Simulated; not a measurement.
## H6InP, SMILES [PH3+][InH3-]: vertical and adiabatic energies of changing the electron count

Program: an electronic-structure code, Python API.

`h6inp.py`:
```python
'''Vertical and adiabatic ionisation of H6InP.'''

import logging
import sys
import warnings

import dft as az
import numpy as np

logging.basicConfig(stream=sys.stdout, format='%(levelname)s:%(name)s:%(message)s')
log = logging.getLogger('dft_job')
log.setLevel(logging.INFO)

warnings.simplefilter('ignore', az.DeckWarning)

geometry_ang = [
    ('P', (-0.6209, 0.0313, -1.0978)),
    ('In', (0.5995, -0.0851, 1.0168)),
    ('H', (-1.8862, 0.8079, -0.9074)),
    ('H', (-0.9165, -1.2073, -1.5642)),
    ('H', (0.1183, 0.7228, -2.0953)),
    ('H', (-0.3019, 0.7946, 2.3232)),
    ('H', (2.2549, 0.683, 0.8077)),
    ('H', (0.845, -1.8042, 1.4612)),
]
system = az.Crystal.molecule()
for symbol, xyz in geometry_ang:
    system = system.atom(symbol, xyz)

model = (
    system.calculation()
    .basis(gaussian='def2-SVP')
    .functional('pbe')
)
symbols = [site.symbol for site in system.cartesian_sites]
start = np.array([site.position_ang for site in system.cartesian_sites], dtype=float)
report = model.relax(force_tolerance=0.01).run().report
end = np.array(report['positions_ang'])

minimum = az.Crystal.molecule()
for symbol, place in zip(symbols, end):
    minimum = minimum.atom(symbol, place.tolist())
ion = (
    minimum.calculation()
    .basis(gaussian='def2-SVP')
    .functional('pbe')
    .charge(1)
    .spin('collinear', total=1)
)
vertical = ion.run().report
settled = ion.relax(force_tolerance=0.01, max_steps=80).run().report
log.info(f'vertical ionisation energy   {vertical["free_energy_ev"] - report["free_energy_ev"]:.3f} eV')
log.info(f'adiabatic, no zero point     {settled["free_energy_ev"] - report["free_energy_ev"]:.3f} eV')
log.info(f'relaxation energy of the ion {vertical["free_energy_ev"] - settled["free_energy_ev"]:.3f} eV')
ionised = np.array(settled['positions_ang'])
log.info('final positions (A) and the move of each atom')
for symbol, xyz, old in zip(symbols, ionised, end):
    log.info(f'{symbol:2s} {xyz[0]:10.5f} {xyz[1]:10.5f} {xyz[2]:10.5f}   {np.linalg.norm(xyz - old):7.4f}')
```

```console
$ python h6inp.py
INFO:dft_job:vertical ionisation energy   9.406 eV
INFO:dft_job:adiabatic, no zero point     8.623 eV
INFO:dft_job:relaxation energy of the ion 0.784 eV
INFO:dft_job:final positions (A) and the move of each atom
INFO:dft_job:P    -0.65517    0.18424   -1.13576    0.1566
INFO:dft_job:In    0.76537    0.24556    1.24018    0.3967
INFO:dft_job:H    -1.93555    0.81261   -1.14304    0.1106
INFO:dft_job:H    -0.98232   -1.10591   -1.65297    0.0901
INFO:dft_job:H    -0.03965    0.78456   -2.27378    0.1128
INFO:dft_job:H    -0.50280    0.42913    2.36995    0.4228
INFO:dft_job:H     2.36867    0.32028    0.65527    0.4232
INFO:dft_job:H     1.07366   -1.72746    1.88435    0.4898
```

What to keep in mind:
- The energies are electronic: no zero-point or thermal terms, and the basis set is short of its limit. The product may relax into another structure. Each relaxation finds its nearest minimum, which needn't be the lowest.
- def2 sets replace the cores of elements past krypton by effective core potentials.
- Run time: 65 s on 1 thread of Arm Neoverse V1, on a shared host, peak memory 0.24 GiB.
